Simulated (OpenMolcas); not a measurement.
# One shape, several levels: singlet SnSiH4OF+

Aim: a comparison of 6 runs (HF/def2-SVP, B2PLYP/def2-SVP, B3LYP/def2-SVP, PBE/def2-SVP, TPSS/def2-SVP, CCSD(T)/def2-SVP) of singlet SnSiH4OF+. 

The results are computed with OpenMolcas 26.06.

### 1 The structure to begin with

SnSiH4OF+ has 8 atoms, charge +1, and is taken as a singlet. SMILES of the parent species: `[F][SnH][O][SiH3]`. The coordinates come from a PBE0-D4/def2-TZVP relaxation. This is one conformer, not always the lowest. That shape belongs to the parent species and isn't relaxed for this state.

Bond lengths: F1–Sn2 1.929 Å, Sn2–O3 1.951 Å, O3–Si4 1.640 Å, Sn2–H5 1.742 Å, Si4–H6 1.486 Å, Si4–H7 1.486 Å, Si4–H8 1.489 Å. Angles: F1–Sn2–O3 102.1°, Sn2–O3–Si4 137.7°, F1–Sn2–H5 106.1°, O3–Sn2–H5 105.6°, O3–Si4–H6 108.6°, O3–Si4–H7 110.5°, O3–Si4–H8 111.0°, H6–Si4–H7 109.2°, H6–Si4–H8 108.8°, H7–Si4–H8 108.7°.

### 2 A single-point energy at HF/def2-SVP (core potential) (run 1)

The input, test.input:

```
* FH4OSiSn Hartree-Fock
&gateway
baslib=$CurrDir
coord
8
angstrom
F       -1.607300       1.731700       1.020300
Sn      -0.420700       1.874500      -0.493500
O        0.210000       0.039300      -0.694400
Si       0.713800      -1.182700       0.276900
H       -1.435700       2.176300      -1.877100
H        1.729100      -1.982100      -0.456700
H       -0.427200      -2.061300       0.643600
H        1.330300      -0.652900       1.525000
basis=def2-SVP
group=NoSym
&seward
&scf
charge=1
thresholds=1e-10 1e-07 1e-07 1e-05
prorbitals=1
```

The basis set def2-SVP is read from a file made from the Basis Set Exchange's data (not shown).

Launch:

```console
export MOLCAS_MEM=1860
pymolcas test.input > test.log
```

Output:

```text
--- Start Module: gateway ---
[...]
--- Stop Module: gateway /rc=_RC_ALL_IS_WELL_ ---
--- Start Module: seward ---
[...]
      Basis functions           92
--- Stop Module: seward /rc=_RC_ALL_IS_WELL_ ---
[...]
--- Start Module: scf ---
[...]
       Convergence after  20 Iterations
[...]
::    Total SCF energy                               -678.3779006836
[...]
      Total spin, S                                     0.0000000000
[...]
      Total electronic charge=   56.000000
      Total            charge=    1.000000
[...]
      Dipole Moment (debye):
      Origin of the operator (angstrom)=   -0.3020    1.1913   -0.2317
                   X=  2.1131E+00               Y=  4.5761E+00               Z= -2.6726E+00           Total=  5.7052E+00
      Center of Charge (angstrom)
[...]
--- Stop Module: scf /rc=_RC_ALL_IS_WELL_ ---
[...]
```

It took 8.7 s on 1 thread of Intel Xeon 6975P-C (Granite Rapids), shared host; peak memory 0.51 GiB.

### 3 A single-point energy at B2PLYP/def2-SVP (core potential) (run 2)

The input, test.inp:

```
&GATEWAY
  BasLib = $CurrDir
  Coord
  8
  angstrom
  F       -1.607300       1.731700       1.020300
  Sn      -0.420700       1.874500      -0.493500
  O        0.210000       0.039300      -0.694400
  Si       0.713800      -1.182700       0.276900
  H       -1.435700       2.176300      -1.877100
  H        1.729100      -1.982100      -0.456700
  H       -0.427200      -2.061300       0.643600
  H        1.330300      -0.652900       1.525000
  Basis = def2-SVP
  Group = NoSym

&SEWARD
  GridInput
  Grid=UltraFine
  End of Grid

&SCF
  Charge = 1
  KSDFT = B2PLYP_SCF
  Thresholds = 1e-10 1e-07 1e-07 1e-05
  PrOrbitals = 1 2

&MBPT2
  Frozen = 11
```

The basis set def2-SVP is read from a file made from the Basis Set Exchange's data (not shown).

Launch:

```console
export MOLCAS_MEM=1860
pymolcas test.inp > test.log
```

Output:

```text
--- Start Module: gateway ---
[...]
--- Stop Module: gateway /rc=_RC_ALL_IS_WELL_ ---
[...]
      Basis functions           92
[...]
--- Start Module: scf ---
[...]
       Convergence after  24 Iterations
[...]
::    Total KS-DFT energy                            -679.9865450309
[...]
      Total spin, S                                     0.0000000000
[...]
      Total electronic charge=   56.000000
      Total            charge=    1.000000
[...]
      Dipole Moment (debye):
      Origin of the operator (angstrom)=   -0.3020    1.1913   -0.2317
                   X=  1.8157E+00               Y=  3.2886E+00               Z= -2.3865E+00           Total=  4.4505E+00
      Center of Charge (angstrom)
[...]
--- Stop Module: scf /rc=_RC_ALL_IS_WELL_ ---
[...]
--- Start Module: mbpt2 ---
[...]
 ###    WARNING: MP2 implementation intended for RHF references only         ###
 ###############################################################################
MBPT2 WARNING: Reference function according to RunFile:KS-DFT
I'll assume you know what you're doing and continue
WARNING!
Default frozen orbitals as non valence orbitals is overwritten by user input.
Default values:   4
[...]
       Reference weight ( Cref**2 )         =        0.74763
::    Total MBPT2 energy                             -680.7236362558
[...]
      Total MBPT2 calculations                           0.27      0.30
--- Stop Module: mbpt2 /rc=_RC_ALL_IS_WELL_ ---
[...]
```

It took 30 s on 1 thread of Intel Xeon 6975P-C (Granite Rapids), shared host; peak memory 0.51 GiB.

### 4 A single-point energy at B3LYP/def2-SVP (core potential) (run 3)

The input, calc.input:

```
&GATEWAY
BasLib = $CurrDir
Coord
8
angstrom
F       -1.607300       1.731700       1.020300
Sn      -0.420700       1.874500      -0.493500
O        0.210000       0.039300      -0.694400
Si       0.713800      -1.182700       0.276900
H       -1.435700       2.176300      -1.877100
H        1.729100      -1.982100      -0.456700
H       -0.427200      -2.061300       0.643600
H        1.330300      -0.652900       1.525000
Basis = def2-SVP
Group = NoSym
&SEWARD
GridInput
Grid=UltraFine
End of Grid
&SCF
Charge = 1
KSDFT = B3LYP
Thresholds = 1e-10 1e-07 1e-07 1e-05
PrOrbitals = 1 2
```

The basis set def2-SVP is read from a file made from the Basis Set Exchange's data (not shown).

Launch:

```console
export MOLCAS_MEM=1860
pymolcas calc.input > calc.log
```

Output:

```text
--- Start Module: gateway ---
[...]
--- Stop Module: gateway /rc=_RC_ALL_IS_WELL_ ---
--- Start Module: seward ---
[...]
      Basis functions           92
--- Stop Module: seward /rc=_RC_ALL_IS_WELL_ ---
[...]
--- Start Module: scf ---
[...]
       Convergence after  25 Iterations
[...]
::    Total KS-DFT energy                            -680.8189892395
[...]
      Total spin, S                                     0.0000000000
[...]
      Total electronic charge=   56.000000
      Total            charge=    1.000000
[...]
      Dipole Moment (debye):
      Origin of the operator (angstrom)=   -0.3020    1.1913   -0.2317
                   X=  1.7436E+00               Y=  1.8857E+00               Z= -1.9135E+00           Total=  3.2028E+00
      Center of Charge (angstrom)
[...]
--- Stop Module: scf /rc=_RC_ALL_IS_WELL_ ---
[...]
```

Wall time 29 s (1 thread of Intel Xeon 6975P-C (Granite Rapids), shared host); peak memory 0.51 GiB.

Runs 4 to 5 aren't shown in full; the table further down has their settings and results.

### 5 A single-point energy at CCSD(T)/def2-SVP (core potential) (run 6)

The input, struct.xyz:

```xyz
8

F     -1.607300     1.731700     1.020300
Sn    -0.420700     1.874500    -0.493500
O      0.210000     0.039300    -0.694400
Si     0.713800    -1.182700     0.276900
H     -1.435700     2.176300    -1.877100
H      1.729100    -1.982100    -0.456700
H     -0.427200    -2.061300     0.643600
H      1.330300    -0.652900     1.525000
```

The input, mol.inp:

```
* FH4OSiSn CCSD(T)

&GATEWAY
  BasLib=$CurrDir
  Coord=struct.xyz
  Basis=def2-SVP
  Group=NoSym

&SEWARD

&SCF
  Charge=1
  Thresholds=1e-10 1e-07 1e-07 1e-05
  PrOrbitals=1 1

&RASSCF
  FileOrb=$Project.ScfOrb
  Spin=1
  Nactel=0 0 0
  Inactive=28
  Ras2=0
  OutOrbitals=Canonical
  OrbListing=Few

&MOTRA
  JobIph
  Frozen=11

&CCSDT
  CCT
  Triples=2
  Iterations=80
  Accuracy=1e-08
  Extrapolation=5 4
```

The basis set def2-SVP is read from a file made from the Basis Set Exchange's data (not shown).

Launch:

```console
export MOLCAS_MEM=1860
pymolcas mol.inp > mol.log
```

Output:

```text
--- Start Module: gateway ---
[...]
--- Stop Module: gateway /rc=_RC_ALL_IS_WELL_ ---
[...]
      Basis functions           92
[...]
       Convergence after  20 Iterations
[...]
::    Total SCF energy                               -678.3779006836
[...]
      Total spin, S                                     0.0000000000
[...]
      Number of active orbitals                  0
[...]
      Spin quantum number                      0.0
[...]
      Active orbitals                            0
[...]
      Number of CSFs                             1
[...]
      Number of root(s) required                 1
[...]
      Convergence after  4 iterations
[...]
      Natural orbitals and occupation numbers for root  1
      ************************************************************************************************************************
      *                                                    Final results                                                     *
      ************************************************************************************************************************
[...]
::    RASSCF root number  1 Total energy:   -678.37790068
[...]
      Total electronic charge=   56.000000
      Total            charge=    1.000000
[...]
      Dipole Moment (debye):
      Origin of the operator (angstrom)=   -0.3020    1.1913   -0.2317
                   X=  2.1131E+00               Y=  4.5761E+00               Z= -2.6726E+00           Total=  5.7052E+00
      Center of Charge (angstrom)
[...]
--- Start Module: motra ---
[...]
      *** WARNING: Default frozen orbitals is overwritten by user input.
      *** Default values:   4
[...]
--- Stop Module: motra /rc=_RC_ALL_IS_WELL_ ---
[...]
--- Start Module: ccsdt ---
[...]
      Convergence after                    24  Iterations
      Total energy (diff) :    -678.98997050       0.00000001
[...]
 METHOD                       : CCSD+T(CCSD)+<T3(1)WT1> = CCSD(T)
[...]
       CCSD     =      -678.9899704993836
[...]
--- Stop Module: ccsdt /rc=_RC_ALL_IS_WELL_ ---
[...]
```

Run time: 2 min. Hardware: 1 thread of Intel Xeon 6975P-C (Granite Rapids), shared host; peak memory 0.5 GiB.

### 6 The series

```tsv
run	level	frozen core orbitals	integration grid	energy (Eh)	HOMO energy (eV)	LUMO energy (eV)	HOMO–LUMO gap (eV)	wall time
1	HF/def2-SVP (core potential)	–	–	-678.377901	-16.34	-8.67	7.67	8.7 s
2	B2PLYP/def2-SVP (core potential)	11	UltraFine	-680.185560	-14.45	-10.45	4.00	30 s
3	B3LYP/def2-SVP (core potential)	–	UltraFine	-680.818989	-13.23	-11.46	1.77	29 s
4	PBE/def2-SVP (core potential)	–	UltraFine	-680.402110	-12.21	-11.65	0.56	33 s
5	TPSS/def2-SVP (core potential)	–	UltraFine	-680.696304	-12.43	-11.72	0.71	54 s
6	CCSD(T)/def2-SVP (core potential)	11	–	-679.007571	-16.34	-8.67	7.67	2 min
```

### 7 Outcome

| quantity | value |
| --- | --- |
| run 6: total energy | -679.00757 Eh |
| run 6: HOMO energy (Hartree–Fock orbitals) | -16.34 eV |
| run 6: LUMO energy (Hartree–Fock orbitals) | -8.67 eV |
| run 6: HOMO–LUMO gap (Hartree–Fock orbitals) | 7.67 eV |
| run 6: correlation energy (11 core orbitals frozen) | -629.7 mEh |
| run 6: (T) correction | -17.60 mEh |

**Reading.** Over runs 1, 2, 3, 4, 5 the HOMO–LUMO gap runs from 0.56 eV (PBE/def2-SVP) to 7.67 eV (HF/def2-SVP). Exact exchange widens orbital gaps. For B2PLYP the log adds the whole second-order term; the table takes 0.27 of it, as the functional is defined. Totals of different functionals can't be ranked against each other. All runs together took 4.6 min, the longest 2 min.
